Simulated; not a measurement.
Task: a ladder of methods at one geometry of C2H2ClSn, SMILES C#[C][SnH][Cl], with the DFT code, driven from Python. Give the script and its output. Settings (for the species named): PBE, def2-SVP basis, multiplicity 2. The script varies functional: pbe, cam_b3lyp, lda, pbe0, r2scan0.

| atom | x (Å) | y (Å) | z (Å) |
| --- | --- | --- | --- |
| C | 1.4990 | 1.2097 | -0.0777 |
| C | 0.6595 | 0.3584 | 0.0956 |
| Sn | -0.7373 | -1.1884 | 0.4045 |
| Cl | -1.5263 | -1.8711 | -1.6503 |
| H | 2.1439 | 2.0319 | -0.2705 |
| H | -1.9967 | -0.6046 | 1.4521 |

The script, `c2h2clsn_methods.py`:
```python
"""One geometry of C2H2ClSn, method by method."""

from pathlib import Path

import dft
import numpy as np

geometry_ang = [
    ("C", (1.499, 1.2097, -0.0777)),
    ("C", (0.6595, 0.3584, 0.0956)),
    ("Sn", (-0.7373, -1.1884, 0.4045)),
    ("Cl", (-1.5263, -1.8711, -1.6503)),
    ("H", (2.1439, 2.0319, -0.2705)),
    ("H", (-1.9967, -0.6046, 1.4521)),
]
mol = dft.Crystal.molecule()
for symbol, xyz in geometry_ang:
    mol = mol.atom(symbol, xyz)

base = (
    mol.calculation()
    .basis(gaussian="def2-SVP")  # atom-centred Gaussian functions
    .spin("collinear", total=1)  # two spin channels
)

print("functional    E (Ha)        dipole (D)   HOMO (eV)  LUMO (eV)")
for name in ["pbe", "cam_b3lyp", "lda", "pbe0", "r2scan0"]:
    rep = base.functional(name).forces().orbitals().run(runs_dir="runs").report
    lines = Path(rep["orbitals_path"]).read_text().splitlines()
    field_of = lambda key: [line.split("=")[1].strip() for line in lines if line.startswith(key)]
    orbitals = [(27.211386 * float(e), s, float(n)) for e, s, n in zip(field_of("Ene="), field_of("Spin="), field_of("Occup="))]
    homo = max(e for e, _, n in orbitals if n > 0.5)
    lumo = min(e for e, _, n in orbitals if n < 0.5)
    dipole = 4.803205 * np.linalg.norm(rep["charge_distribution"]["dipole_moment_e_ang"])
    print(f"{name:10s} {rep['free_energy_ev'] / 27.211386246:14.6f} {dipole:9.3f} {homo:11.3f} {lumo:10.3f}")
```

`python c2h2clsn_methods.py` gives:
```text
functional    E (Ha)        dipole (D)   HOMO (eV)  LUMO (eV)
pbe           -751.339732     1.640      -5.297     -4.320
cam_b3lyp     -751.581927     1.830      -7.561     -2.598
lda           -749.076704     1.605      -5.336     -4.621
pbe0          -751.392689     1.859      -6.412     -3.519
r2scan0       -751.597758     1.968      -6.702     -3.318
```

Notes:
- Total energies depend on the basis set; only differences at equal settings carry meaning.
- The geometry is a force-field or estimated start, not a minimum of this method, and the basis set is short of its limit. A lower total doesn't mark the better method: functionals have no common bound, and MP2 and coupled cluster aren't variational.
- def2 sets replace the cores of elements past krypton by effective core potentials.
- The run takes the species as open-shell (spin multiplicity 2), which needn't be its ground state.
- Levels such as HOMO and LUMO are orbital energies: with these approximate functionals they aren't the ionisation energy and electron affinity, and their gap isn't the fundamental gap.
- It ran for 29 s on 1 thread of Arm Neoverse V2 (shared host), peak memory 0.34 GiB.
